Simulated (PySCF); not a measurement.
# One shape, several levels: InH3 (SMILES [InH3])

Aim: a comparison of 6 runs (B2PLYP/LANL2DZ, B3LYP/LANL2DZ, UPBE0/LANL2DZ, NEVPT2(6,7)/LANL2DZ, CCSD(T)/LANL2DZ, UCCSD(T)/LANL2DZ) of InH3. 

The calculation is run with PySCF 2.14.0.

7 further runs of the same task are left out: 7 set aside as unsound or not needed.

### Step 1. The system as given

InH3: 4 atoms, total charge 0, spin state singlet. SMILES: `[InH3]`. The In1–H4 distance was set to 3.103 Å, away from the relaxed value. At this shape a bond of the SMILES string is far longer than usual.

Bond lengths: In1–H2 1.724 Å, In1–H3 1.724 Å. Angles: H2–In1–H3 120.0°.

### Step 2. The energy at B2PLYP/LANL2DZ (core potential) (run 1)

File job.py:

```python
from pyscf import gto, dft, mp

mol = gto.M(
    atom='''
In      -0.552419       1.136018      -0.511579
H       -0.150819       2.667118       0.171721
H       -1.661919       1.043818      -1.827879
H        0.721800      -1.454000       0.628000
''',
    spin=0,
    ecp={'In': 'lanl2dz'},
    verbose=4,
    max_memory=1860,
    basis='lanl2dz',
)

mf = dft.RKS(mol)
mf.xc = '0.53*HF + 0.47*B88, 0.73*LYP'
mf.grids.level = 5
mf.conv_tol = 1e-10
mf.kernel()
if not mf.converged:
    mf = mf.newton().run(mf.mo_coeff, mf.mo_occ)

pt = mp.MP2(mf).run()
e_tot = mf.e_tot + 0.27 * pt.e_corr
print('PT2 part  %.8f' % (0.27 * pt.e_corr))
print('Final energy', e_tot)
```

The run is started by

```sh
$ OMP_NUM_THREADS=1 python job.py
```

Log:

```text
PySCF version 2.14.0

[... 72 lines left out ...]
converged SCF energy = -3.45240474094837
[... 1 line left out ...]
******** <class 'pyscf.mp.mp2.RMP2'> ********
nocc = 3, nmo = 14
E(RMP2) = -3.53474768343068  E_corr = -0.082342942482304
E(SCS-RMP2) = -3.54984277143162  E_corr = -0.0974380304832514
E_corr(same-spin) = -0.00158480826405384
E_corr(oppo-spin) = -0.0807581342182501
PT2 part  -0.02223259
Final energy -3.474637335418594
```

It took 2.2 s on 1 thread of Intel Xeon Platinum 8259CL at 2.50GHz (Skylake/Cascade Lake), shared host; peak memory 0.16 GiB.

### Step 3. A single-point energy at B3LYP/LANL2DZ (core potential) (run 2)

File input.py:

```python
from pyscf import gto, dft

molecule = gto.M(
    atom='''
In    -1.043921     2.146763    -0.966744
H     -0.285007     5.040123     0.324506
H     -3.140572     1.972530    -3.454191
H      1.364004    -2.747662     1.186748
''',
    unit='bohr',
    charge=0,
    ecp={'In': 'lanl2dz'},
    max_memory=1860,
    basis='lanl2dz',
    verbose=3,
    spin=0,
)

mf = dft.RKS(molecule, xc='b3lyp')
mf.grids.level = 5
mf.conv_tol = 1e-10
mf.kernel()
if not mf.converged:
    mf = mf.newton().run(mf.mo_coeff, mf.mo_occ)

e_final = mf.e_tot
print('E(%s) = %.9f' % ('B3LYP', e_final))
```

The run is started by

```sh
$ OMP_NUM_THREADS=1 python input.py
```

Log:

```text
converged SCF energy = -3.5301635244994
E(B3LYP) = -3.530163524
```

Run time: 2.8 s. Hardware: 1 thread of Intel Xeon Platinum 8259CL at 2.50GHz (Skylake/Cascade Lake), shared host; peak memory 0.16 GiB.

Runs 3 to 4 aren't shown in full; the table further down has their settings and results.

### Step 4. A single-point energy at CCSD(T)/LANL2DZ (core potential) (run 5)

File input.py:

```python
from pyscf import gto, cc

molecule = gto.M(
    atom='''
In    -1.043921     2.146763    -0.966744
H     -0.285007     5.040123     0.324506
H     -3.140572     1.972530    -3.454191
H      1.364004    -2.747662     1.186748
''',
    ecp={'In': 'lanl2dz'},
    verbose=3,
    basis='lanl2dz',
    max_memory=1860,
    unit='bohr',
)

calc0 = molecule.RHF()
calc0.conv_tol = 1e-10
calc0.kernel()
if not calc0.converged:
    calc0 = calc0.newton().run(calc0.mo_coeff, calc0.mo_occ)

mycc = cc.CCSD(calc0)
mycc.kernel()
e_t = mycc.ccsd_t()
e_tot = mycc.e_tot + e_t
print('E = %.10f Eh' % e_tot)
```

The run is started by

```sh
$ OMP_NUM_THREADS=1 python input.py
```

Log:

```text
converged SCF energy = -3.35375200974067
E(CCSD) = -3.450475260001706  E_corr = -0.09672325026103311
CCSD(T) correction = -0.00240822761430672
E = -3.4528834876 Eh
```

Wall time 1 s (1 thread of Intel Xeon Platinum 8259CL at 2.50GHz (Skylake/Cascade Lake), shared host); peak memory 0.12 GiB.

### Step 5. The energy at UCCSD(T)/LANL2DZ (core potential) (run 6)

File input.py:

```python
from pyscf import gto, cc

mol = gto.Mole()
mol.atom = '''
In    -0.552419     1.136018    -0.511579
H     -0.150819     2.667118     0.171721
H     -1.661919     1.043818    -1.827879
H      0.721800    -1.454000     0.628000
'''
mol.spin = 0
mol.max_memory = 1860
mol.ecp = {'In': 'lanl2dz'}
mol.basis = 'lanl2dz'
mol.verbose = 4
mol.build()

mf = mol.UHF()
mf.conv_tol = 1e-10
mf.kernel()
if not mf.converged:
    mf = mf.newton().run(mf.mo_coeff, mf.mo_occ)
for _ in range(3):
    mo, _, stable, _ = mf.stability(return_status=True)
    if stable:
        break
    mf.kernel(mf.make_rdm1(mo, mf.mo_occ))

mycc = cc.CCSD(mf)
mycc.kernel()
e_t = mycc.ccsd_t()
energy = mycc.e_tot + e_t
print(f'total energy: {energy:.8f} hartree')
```

The run is started by

```sh
$ OMP_NUM_THREADS=1 python input.py
```

Log:

```text
PySCF version 2.14.0

[... 84 lines left out ...]
converged SCF energy = -3.35375202002962  <S^2> = 9.25926e-13  2S+1 = 1
[... 60 lines left out ...]
converged SCF energy = -3.39559652277537  <S^2> = 0.83583221  2S+1 = 2.0840655
[... 13 lines left out ...]
Init t2, MP2 energy = -0.0291098543913894
[... 19 lines left out ...]
UCCSD converged
[... 2 lines left out ...]
total energy: -3.45188427 hartree
```

It took 1.2 s on 1 thread of Intel Xeon Platinum 8259CL at 2.50GHz (Skylake/Cascade Lake), shared host; peak memory 0.12 GiB.

### Step 6. All runs side by side

```
run                                 level  frozen core orbitals  follow instability  energy (Eh)  dipole moment (D) of the reference  HOMO energy (eV)  LUMO energy (eV)  wall time
  1       B2PLYP/LANL2DZ (core potential)                     0                   –    -3.474637                                2.15             -6.86             -1.51      2.2 s
  2        B3LYP/LANL2DZ (core potential)                     –                   –    -3.530164                                2.01             -6.09             -2.73      2.8 s
  3        UPBE0/LANL2DZ (core potential)                     –                 yes    -3.507020                                1.96             -6.26             -2.57      8.1 s
  4  NEVPT2(6,7)/LANL2DZ (core potential)                     –                   –    -3.451825                                2.40             -7.99              0.04      1.9 s
  5      CCSD(T)/LANL2DZ (core potential)                     0                   –    -3.452883                                2.40             -7.99              0.04        1 s
  6     UCCSD(T)/LANL2DZ (core potential)                     0                 yes    -3.451884                                0.43             -7.72              0.24      1.2 s
```

### Step 7. Results

| quantity | value |
| --- | --- |
| run 6: total energy | -3.45188 Eh |
| run 6: dipole moment (Hartree–Fock density) | 0.43 D |
| run 6: HOMO energy (Hartree–Fock orbitals) | -7.72 eV |
| run 6: LUMO energy (Hartree–Fock orbitals) | 0.24 eV |
| run 6: HOMO–LUMO gap (Hartree–Fock orbitals) | 7.96 eV |
| run 6: correlation energy | -56.3 mEh |
| run 6: (T) correction | -2.08 mEh |
| run 6: ⟨S²⟩ of the reference determinant | 0.836 |
| run 6: T1 diagnostic | 0.100 |

In words: Over runs 1, 2, 3 the dipole moment (its size) runs from 1.96 D (UPBE0/LANL2DZ) to 2.15 D (B2PLYP/LANL2DZ). A double hybrid's value is that of its SCF part. Over runs 1, 2, 3 the HOMO–LUMO gap runs from 3.36 eV (B3LYP/LANL2DZ) to 5.35 eV (B2PLYP/LANL2DZ). Totals of different functionals can't be ranked against each other. In run 5 the T1 diagnostic is large, so a single reference may not serve. Spin contamination of the reference: run 6 ⟨S²⟩ = 0.84. Where it is this large, the reference is a mixture of spin states, and values that rest on it are in doubt. All runs together took 17 s, the longest 8.1 s.
